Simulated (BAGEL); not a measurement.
**HF/3-21G (density fitting with qzvpp-jkfit) run of Li3H3O3 ((LiOH)3 ring)**

Aim: the energy change on altering one bond length of Li3H3O3 ((LiOH)3 ring) at HF/3-21G (density fitting with qzvpp-jkfit), from 2 runs. 

Program for the calculation: BAGEL 1.2.2.

1 further run of the same task is left out (set aside as unsound or not needed).

**1. The molecule**

Li3H3O3: 9 atoms, total charge 0, spin state singlet. Geometry: a GFN2-xTB relaxation, a rough one for these elements and not checked as a minimum.

Bond lengths: Li1–O2 1.723 Å, O2–Li3 1.723 Å, Li3–O4 1.722 Å, O4–Li5 1.723 Å, Li1–O6 1.723 Å, Li5–O6 1.723 Å, O2–H7 0.957 Å, O4–H8 0.957 Å, O6–H9 0.957 Å. Some angles: Li1–O2–Li3 98.7°, O2–Li1–O6 141.3°, O2–Li3–O4 141.3°, Li3–O4–Li5 98.7°, O4–Li5–O6 141.4°, Li1–O6–Li5 98.6°, Li1–O2–H7 130.6°, Li3–O2–H7 130.7°, Li3–O4–H8 130.8°, Li5–O4–H8 130.6°.

**2. A single-point energy at HF/3-21G (density fitting with qzvpp-jkfit)**

input.json

```json
{ "bagel" : [

{
  "title" : "molecule",
  "basis" : "3-21g",
  "df_basis" : "qzvpp-jkfit",
  "angstrom" : true,
  "geometry" : [
    { "atom" : "Li", "xyz" : [   -0.240600,    0.633230,    1.348220 ] },
    { "atom" : "O", "xyz" : [   -0.975140,    1.598650,    0.125230 ] },
    { "atom" : "Li", "xyz" : [   -0.541510,    0.653530,   -1.248310 ] },
    { "atom" : "O", "xyz" : [    0.298780,   -0.787480,   -1.677660 ] },
    { "atom" : "Li", "xyz" : [    0.785710,   -1.283510,   -0.100930 ] },
    { "atom" : "O", "xyz" : [    0.676190,   -0.810880,    1.552160 ] },
    { "atom" : "H", "xyz" : [   -1.471850,    2.414230,    0.189720 ] },
    { "atom" : "H", "xyz" : [    0.448420,   -1.192530,   -2.531780 ] },
    { "atom" : "H", "xyz" : [    1.020000,   -1.225250,    2.343350 ] }
  ]
},
{ "title" : "hf", "charge" : 0 },
{ "title" : "print", "file" : "orbitals.molden", "orbitals" : true }

]}
```

On the command line:

```bash
$ BAGEL_NUM_THREADS=1 BAGEL input.json > input.out
```

The program printed:

```text
* using 1 threads per process

  ===============================================================
  ===============================================================

  *** Geometry ***

  { "atom" : "Li", "xyz" : [     -0.454668,      1.196631,      2.547767 ] },
  { "atom" : "O", "xyz" : [     -1.842748,      3.021011,      0.236650 ] },
  { "atom" : "Li", "xyz" : [     -1.023306,      1.234993,     -2.358964 ] },
  { "atom" : "O", "xyz" : [      0.564612,     -1.488122,     -3.170318 ] },
  { "atom" : "Li", "xyz" : [      1.484777,     -2.425482,     -0.190730 ] },
  { "atom" : "O", "xyz" : [      1.277814,     -1.532341,      2.933157 ] },
  { "atom" : "H", "xyz" : [     -2.781393,      4.562234,      0.358519 ] },
  { "atom" : "H", "xyz" : [      0.847391,     -2.253555,     -4.784371 ] },
  { "atom" : "H", "xyz" : [      1.927521,     -2.315387,      4.428290 ] },

  Number of auxiliary basis functions:      438

  Since a DF basis is specified, we compute 2- and 3-index integrals:
    o Being stored without compression. Storage requirement is 0.013 GB

  Number of basis functions:       60
  Number of electrons      :       36

    * METHOD: MOLECULE                             0.08

  *** RHF ***

  === Nuclear Repulsion ===
   116.9545897315

      * DIIS with orbital gradients will be used.

  === RHF iteration (3-21g) ===
      0       -247.09049479          0.04829781           0.01
      1       -247.39076662          0.03413120           0.01
      2       -247.60708246          0.00096822           0.01
      3       -247.60762619          0.00021504           0.01
      4       -247.60765646          0.00005525           0.01
      5       -247.60765847          0.00000898           0.01
      6       -247.60765851          0.00000076           0.01
      7       -247.60765851          0.00000031           0.01
      8       -247.60765851          0.00000007           0.01
      9       -247.60765851          0.00000003           0.01
     10       -247.60765851          0.00000001           0.01
     11       -247.60765851          0.00000000           0.01
    * SCF iteration converged.

    * Permanent dipole moment:
           (   -0.002476,    -0.000857,    -0.000240) a.u.

    * METHOD: HF                                   0.20

    * METHOD: PRINT                                0.01

  ===============================================================
```

Run time: 0.44 s. Hardware: 1 thread of AMD EPYC 9R45 (Zen 5), shared host; peak memory 0.081 GiB.

**3. The distorted shape at the same level**

input.json

```json
{ "bagel": [

{
  "title": "molecule",
  "basis": "3-21g",
  "df_basis": "qzvpp-jkfit",
  "angstrom": true,
  "geometry": [
    { "atom": "Li", "xyz": [      -0.091606,       0.388587,       1.328875 ] },
    { "atom": "O", "xyz": [      -0.826146,       1.354007,       0.105885 ] },
    { "atom": "Li", "xyz": [      -0.392516,       0.408887,      -1.267655 ] },
    { "atom": "O", "xyz": [       0.447774,      -1.032123,      -1.697005 ] },
    { "atom": "Li", "xyz": [       0.934704,      -1.528153,      -0.120275 ] },
    { "atom": "O", "xyz": [       0.825184,      -1.055523,       1.532815 ] },
    { "atom": "H", "xyz": [      -1.471850,       2.414230,       0.189720 ] },
    { "atom": "H", "xyz": [       0.597414,      -1.437173,      -2.551125 ] },
    { "atom": "H", "xyz": [       1.168994,      -1.469893,       2.324005 ] }
  ]
},

{ "title": "hf" },

{ "title": "print", "file": "orbitals.molden", "orbitals": true }

]}
```

On the command line:

```bash
$ BAGEL_NUM_THREADS=1 BAGEL input.json > input.out
```

The program printed:

```text
* using 1 threads per process

  ===============================================================
  ===============================================================

  *** Geometry ***

  { "atom" : "Li", "xyz" : [     -0.173110,      0.734323,      2.511210 ] },
  { "atom" : "O", "xyz" : [     -1.561190,      2.558702,      0.200094 ] },
  { "atom" : "Li", "xyz" : [     -0.741748,      0.772684,     -2.395521 ] },
  { "atom" : "O", "xyz" : [      0.846170,     -1.950430,     -3.206875 ] },
  { "atom" : "Li", "xyz" : [      1.766335,     -2.887791,     -0.227287 ] },
  { "atom" : "O", "xyz" : [      1.559372,     -1.994649,      2.896601 ] },
  { "atom" : "H", "xyz" : [     -2.781393,      4.562234,      0.358519 ] },
  { "atom" : "H", "xyz" : [      1.128949,     -2.715863,     -4.820928 ] },
  { "atom" : "H", "xyz" : [      2.209079,     -2.777695,      4.391733 ] },

  Number of auxiliary basis functions:      438

  Since a DF basis is specified, we compute 2- and 3-index integrals:
    o Being stored without compression. Storage requirement is 0.013 GB

  Number of basis functions:       60
  Number of electrons      :       36

    * METHOD: MOLECULE                             0.08

  *** RHF ***

  === Nuclear Repulsion ===
   115.6575354694

      * DIIS with orbital gradients will be used.

  === RHF iteration (3-21g) ===
      0       -246.99321117          0.04994021           0.02
      1       -247.27460069          0.03878502           0.02
      2       -247.55955721          0.00230240           0.02
      3       -247.56113576          0.00121870           0.02
      4       -247.56158181          0.00027825           0.02
      5       -247.56163257          0.00005349           0.02
      6       -247.56163468          0.00000714           0.02
      7       -247.56163472          0.00000151           0.02
      8       -247.56163472          0.00000053           0.02
      9       -247.56163472          0.00000024           0.02
     10       -247.56163472          0.00000007           0.02
     11       -247.56163472          0.00000002           0.02
     12       -247.56163472          0.00000000           0.02
    * SCF iteration converged.

    * Permanent dipole moment:
           (   -0.042774,     0.065291,     0.004992) a.u.

    * METHOD: HF                                   0.25

    * METHOD: PRINT                                0.01

  ===============================================================
```

Run time: 0.5 s. Hardware: 1 thread of AMD EPYC 9R45 (Zen 5), shared host; peak memory 0.081 GiB.

**4. Results**

At HF/3-21G (density fitting with qzvpp-jkfit):

| quantity | value |
| --- | --- |
| first shape: total energy | -247.60766 Eh |
| first shape: dipole moment | 0.01 D |
| first shape: HOMO energy | -10.89 eV |
| first shape: LUMO energy | 1.25 eV |
| first shape: HOMO–LUMO gap | 12.13 eV |
| distorted shape: total energy | -247.56163 Eh |
| distorted shape: dipole moment | 0.20 D |
| distorted shape: HOMO energy | -10.91 eV |
| distorted shape: LUMO energy | 1.25 eV |
| distorted shape: HOMO–LUMO gap | 12.16 eV |
| energy change with the O2–H7 bond stretched from 0.957 to 1.244 Å | 1.252 eV |

**Reading.** With the O2–H7 bond stretched from 0.957 to 1.244 Å the energy rises by 1.25 eV (121 kJ/mol). The first shape isn't relaxed at this level, so the change isn't measured from a minimum.
